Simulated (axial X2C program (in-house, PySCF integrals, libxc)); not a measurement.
# TeGe⁻: bond curves with and without spin–orbit coupling, part 2 of 2

Computed with an in-house X2C program for linear molecules on PySCF integrals; all-electron X2C, Te dyall-acv3z, Ge dyall-acv3z.

## (9) PBE0, 2c

State followed: Ω = 1/2 (excess of +ω over −ω: ω = 1/2). The scan is laid around 2.469 Å, a first estimate of the minimum, and this SCF restarts from the orbitals of the search.

The SCF at the reference distance of 2.469 Å:

```text
two-component X2C + atomic mean field  PBE0
basis functions 264  fitting functions 1386  grid points 5799
iter        total energy     max residual
   1      -8888.646799400     1.27e-05
   2      -8888.646799414     1.13e-05
   3      -8888.646799418     1.00e-05
   4      -8888.646799422     6.69e-06
   5      -8888.646799425     2.46e-06
   6      -8888.646799425     1.12e-06
converged
one-electron -12965.28931742  Coulomb 3982.12276734  exact exchange -63.32879392  xc functional -194.02823932  nuclear repulsion 356.64272133  atomic mean-field constant -4.76593744
```

Along the bond, energies from the lowest point:

| R (Å) | E (eV) | μ (D) | HOMO (eV) | LUMO (eV) | iterations |
| --- | --- | --- | --- | --- | --- |
| 2.148 | 0.9242 | -2.15 | 1.05 | 2.56 | 13 |
| 2.247 | 0.3799 | -1.70 | 0.88 | 2.44 | 13 |
| 2.321 | 0.1493 | -1.37 | 0.74 | 2.33 | 12 |
| 2.395 | 0.0318 | -1.05 | 0.61 | 2.22 | 14 |
| 2.469 | 0.0000 | -0.74 | 0.47 | 2.11 | 6 |
| 2.555 | 0.0433 | -0.41 | 0.32 | 1.97 | 14 |
| 2.642 | 0.1486 | -0.10 | 0.17 | 1.83 | 14 |
| 2.753 | 0.3432 | 0.23 | -0.01 | 1.66 | 15 |
| 2.889 | 0.6288 | 0.48 | -0.20 | 1.47 | 15 |
| 3.086 | 1.0591 | 0.45 | -0.41 | 1.26 | 17 |

Dipoles are positive if Ge is the positive end and refer to the centre of mass.

Outer spinors at the reference distance:

```csv
ω,occupied,ε (eV),atomic character,λ mixture
3/2,yes,-27.79,100% Ge d,"86% δ, 14% π"
1/2,yes,-27.71,100% Ge d,"63% π, 37% σ"
-3/2,yes,-27.71,100% Ge d,"80% δ, 20% π"
-1/2,yes,-27.69,100% Ge d,"56% π, 44% σ"
-5/2,yes,-27.24,100% Ge d,100% δ
-3/2,yes,-27.17,100% Ge d,"80% π, 20% δ"
5/2,yes,-27.16,100% Ge d,100% δ
1/2,yes,-27.16,100% Ge d,"63% σ, 37% π"
-1/2,yes,-27.16,100% Ge d,"56% σ, 44% π"
3/2,yes,-27.15,100% Ge d,"86% π, 14% δ"
-1/2,yes,-11.68,"60% Te s, 18% Ge s, 10% Ge p",100% σ
1/2,yes,-11.55,"63% Te s, 14% Ge s, 10% Ge p",100% σ
-1/2,yes,-7.63,"52% Ge s, 19% Te p, 16% Te s",100% σ
1/2,yes,-6.93,"53% Ge s, 22% Te p, 13% Te s",100% σ
1/2,yes,-2.22,"62% Te p, 26% Ge p, 4% Ge d","74% π, 26% σ"
-1/2,yes,-2.19,"54% Te p, 32% Ge p, 6% Ge s","77% σ, 23% π"
1/2,yes,-1.74,"47% Te p, 40% Ge p, 7% Ge s","73% σ, 27% π"
-1/2,yes,-1.61,"65% Te p, 23% Ge p, 5% Ge d","77% π, 23% σ"
-3/2,yes,-1.44,"62% Te p, 29% Ge p, 5% Ge d",100% π
3/2,yes,-1.31,"71% Te p, 19% Ge p, 6% Ge d",100% π
1/2,yes,0.47,"54% Ge p, 18% Te p, 12% Te d","99% π, 1% σ"
-3/2,no,2.11,"52% Ge p, 18% Te p, 13% Te d",100% π
-1/2,no,2.61,"66% Ge p, 14% Te d, 9% Ge d","99% π, 1% σ"
-1/2,no,2.70,"81% Ge p, 13% Te p, 2% Ge d",100% σ
3/2,no,2.72,"64% Ge p, 14% Te d, 10% Ge d",100% π
```

PBE0 fields in the half plane through the axis: z from -2.4 to 4.8 Å across, distance from the axis 0.15 to 2.25 Å upwards; Te lies at z = 0 and Ge at z = 2.469 Å; the ELF is damped to zero where the density is low.

log10 density (e/bohr³). Ten even steps from '0' (-3.82 ) to '9' (1.83 ):
```
0001112222211111111111000
0011222222222222222211100
0112223333332222332222110
0122333444333333333322210
1123344444443334444332211
1223345555544444554433221
1223445676544456765443221
1233456797654457986443221
```

ELF. Ten even steps from '0' (0.01 ) to '9' (0.82 ):
```
0002345655421112345442100
0023567877642223567764210
0135789998764335788886420
0246899998875456789998631
1357998666777555568999741
1368984332367632224899852
1468853797348513752599862
1468835696537518284389863
```

Re = 2.465 Å, ωe = 262.2 cm⁻¹, ωexe = 0.585 cm⁻¹, Be = 0.0589 cm⁻¹, De = 3.25 eV, μ = -0.76 D.

## (10) HF, 2c

Output at 2.469 Å:

```text
two-component X2C + atomic mean field  HF
basis functions 264  fitting functions 1386  grid points 5799
iter        total energy     max residual
   1      -8884.604941865     2.93e-01
   2      -8884.641960299     6.86e-03
   3      -8884.643449617     4.45e-03
   4      -8884.643796916     1.29e-03
   5      -8884.643958906     1.02e-03
   6      -8884.644036783     8.63e-04
   7      -8884.644073718     5.80e-04
   8      -8884.644103338     5.32e-04
   9      -8884.644124711     5.18e-04
  10      -8884.644150911     3.85e-04
  11      -8884.644181666     2.04e-04
  12      -8884.644190890     4.73e-05
  13      -8884.644192126     2.14e-05
  14      -8884.644192235     7.98e-06
  15      -8884.644192250     4.42e-06
  16      -8884.644192252     2.47e-06
  17      -8884.644192253     1.56e-06
converged
one-electron -12964.38329023  Coulomb 3981.34512763  exact exchange -253.48281354  xc functional 0.00000000  nuclear repulsion 356.64272133  atomic mean-field constant -4.76593744
```

No constants are quoted: the dipole of the solution doesn't run smoothly along the scan, a sign that its character may change, so the fit is set aside.

## (11) M06, 2c

The SCF at the reference distance of 2.469 Å:

```text
two-component X2C + atomic mean field  M06
basis functions 264  fitting functions 1386  grid points 5799
iter        total energy     max residual
   1      -8889.368309056     1.67e-01
   2      -8889.376136864     8.31e-03
   3      -8889.370427959     1.58e-02
   4      -8889.378052724     2.42e-03
   5      -8889.378211271     1.67e-03
   6      -8889.378295878     7.13e-04
   7      -8889.378324866     3.42e-04
   8      -8889.378342794     1.44e-04
   9      -8889.378344960     5.58e-05
  10      -8889.378345149     2.02e-05
  11      -8889.378345165     6.49e-06
  12      -8889.378345167     1.06e-06
converged
one-electron -12964.41763568  Coulomb 3981.25601842  exact exchange -68.39661935  xc functional -189.69689245  nuclear repulsion 356.64272133  atomic mean-field constant -4.76593744
```

Re = 2.481 Å, ωe = 258.3 cm⁻¹, ωexe = 0.544 cm⁻¹, Be = 0.05813 cm⁻¹, De = 3.28 eV, μ = -0.94 D.

## (12) MP2 and beyond, 2c

Correlated methods: 11 electrons correlated (frozen shells, counted by type: Te 4 s, 3 p, 2 d; Ge 3 s, 2 p, 1 d), 347 virtual spinors in MP2, 90 natural virtuals in coupled cluster.

Output of the correlated part at 2.469 Å:

```text
correlated 11  virtual 347  natural virtual 90  E(MP2) -0.224278215  MP2 remainder -0.011175490
iter   CCSD correlation   residual
   1     -0.226630547   1.39e-01
   2     -0.233897183   5.83e-02
   3     -0.236084233   2.88e-02
   4     -0.236412911   1.50e-02
   5     -0.236672032   7.63e-03
   6     -0.236733302   3.48e-03
   7     -0.236757114   1.40e-03
   8     -0.236768718   6.27e-04
   9     -0.236765977   2.64e-04
  10     -0.236768406   9.78e-05
  11     -0.236768081   3.66e-05
  12     -0.236768547   1.94e-05
  13     -0.236768438   1.19e-05
  14     -0.236768446   6.78e-06
(T) -0.014408962  T1 0.0438  D1 0.0983  max T2 0.076
```

MP2: No constants are quoted: the dipole of the HF reference doesn't run smoothly along the scan, a sign that its character may change, so the fit is set aside.

CCSD: No constants are quoted: the dipole of the HF reference doesn't run smoothly along the scan, a sign that its character may change, so the fit is set aside.

CCSD(T): No constants are quoted: the dipole of the HF reference doesn't run smoothly along the scan, a sign that its character may change, so the fit is set aside.

## (13) A higher determinant, 2c

State: Ω = 3/2 (excess of +ω over −ω: ω = 3/2).

Output at the reference distance:

```text
two-component X2C + atomic mean field  PBE0
basis functions 264  fitting functions 1386  grid points 5799
iter        total energy     max residual
   1      -8888.639821116     1.24e-05
   2      -8888.639821132     1.08e-05
   3      -8888.639821136     6.55e-06
   4      -8888.639821142     4.12e-06
   5      -8888.639821144     2.80e-06
converged
one-electron -12965.07781752  Coulomb 3981.91301679  exact exchange -63.32748303  xc functional -194.02432127  nuclear repulsion 356.64272133  atomic mean-field constant -4.76593744
```

```
R (Å)  E above the lowest PBE0 point (eV)
2.148                               1.098
2.247                               0.559
2.321                               0.333
2.395                               0.218
2.469                               0.190
2.555                               0.237
2.642                               0.347
2.753                               0.548
2.889                               0.847
```

Re = 2.461 Å, ωe = 264.0 cm⁻¹, ωexe = 0.548 cm⁻¹, Be = 0.05907 cm⁻¹, μ = -0.66 D. Te = 0.19 eV. As a difference of two determinants it need not be a gap between pure terms.

## (14) The 2c curves together

Energy (eV) of the followed determinant, 2c, from each level's lowest point:

```
R (Å)   PBE0  HF (dipole not smooth)  MP2 (HF's dipole not smooth)  CCSD (HF's dipole not smooth)  CCSD(T) (HF's dipole not smooth)    M06
2.148  0.924                   1.045                         1.001                            n/a                               n/a  1.011
2.247  0.380                   0.450                         0.415                          0.451                             0.473  0.434
2.321  0.149                   0.191                         0.163                          0.189                             0.204  0.182
2.395  0.032                   0.050                         0.034                          0.048                             0.055  0.047
2.469  0.000                   0.000                         0.000                          0.000                             0.000  0.000
2.555  0.043                   0.024                         0.079                          0.038                             0.033  0.028
2.642  0.149                   0.090                         0.372                          0.169                             0.165  0.121
2.753  0.343                   0.183                         0.703                          0.391                             0.390  0.305
2.889  0.629                   0.302                         1.002                            n/a                               n/a  0.587
3.086  1.059                   0.479                         1.341                            n/a                               n/a  1.041
```

The whole job took 4.7 min on 1 thread of Intel Xeon 6975P-C (Granite Rapids), shared host; peak memory 0.84 GiB.

## (15) What came out

What follows sums up all 2 parts.

Lowest determinant that the search found at its distance, spin-free: M_S = 1/2, Λ = 1 (beyond closed shells: π+α).

Lowest determinant that the search found at its distance, 2c: Ω = 1/2 (excess of +ω over −ω: ω = 1/2).

```json
{"Hamiltonian": "spin-free", "level": "PBE0", "Re (Å)": "2.460", "ωe (cm⁻¹)": "265.5", "De (eV)": "3.30"}
{"Hamiltonian": "spin-free", "level": "M06", "Re (Å)": "2.477", "ωe (cm⁻¹)": "260.4", "De (eV)": "3.37"}
{"Hamiltonian": "2c", "level": "PBE0", "Re (Å)": "2.465", "ωe (cm⁻¹)": "262.2", "De (eV)": "3.25"}
{"Hamiltonian": "2c", "level": "M06", "Re (Å)": "2.481", "ωe (cm⁻¹)": "258.3", "De (eV)": "3.28"}
```

No constants: spin-free HF (the dipole of the solution doesn't run smoothly along the scan, a sign that its character may change, so the fit is set aside); spin-free MP2 (the dipole of the HF reference doesn't run smoothly along the scan, a sign that its character may change, so the fit is set aside); spin-free CCSD (the dipole of the HF reference doesn't run smoothly along the scan, a sign that its character may change, so the fit is set aside); spin-free CCSD(T) (the dipole of the HF reference doesn't run smoothly along the scan, a sign that its character may change, so the fit is set aside); 2c HF (the dipole of the solution doesn't run smoothly along the scan, a sign that its character may change, so the fit is set aside); 2c MP2 (the dipole of the HF reference doesn't run smoothly along the scan, a sign that its character may change, so the fit is set aside); 2c CCSD (the dipole of the HF reference doesn't run smoothly along the scan, a sign that its character may change, so the fit is set aside); 2c CCSD(T) (the dipole of the HF reference doesn't run smoothly along the scan, a sign that its character may change, so the fit is set aside).

Time per point (s) on 1 thread of Intel Xeon 6975P-C (Granite Rapids), shared host (2c runs); the times are rough: PBE0 1.5, M06 2.3.

In words: At PBE0, going from spin-free to two-component changes Re by +5 mÅ, ωe by -1.3 %; the spin-free picture holds up (part of it comes from the scalar share of the two-electron terms). De moves by -0.06 eV; both De rest on single-determinant atoms, which can miss part of an open shell's spin–orbit lowering. The highest occupied level is positive at the mean-field levels quoted, but negative in the Hartree–Fock runs, so self-interaction plays a part.

De refers to Te- + Ge, each in the lowest determinant found, which need not be this curve's own limit. The state is a single determinant with fixed occupations, the lowest that a limited PBE0 search found. De is counted from the lowest determinant-based energies of the atoms at the same level, without counterpoise correction. Density functionals use the spin component along the axis (collinear). The meta-GGAs lack a current-density term, which matters for open shells with orbital currents, atoms included. The spin-free determinant is spin-contaminated at some levels.
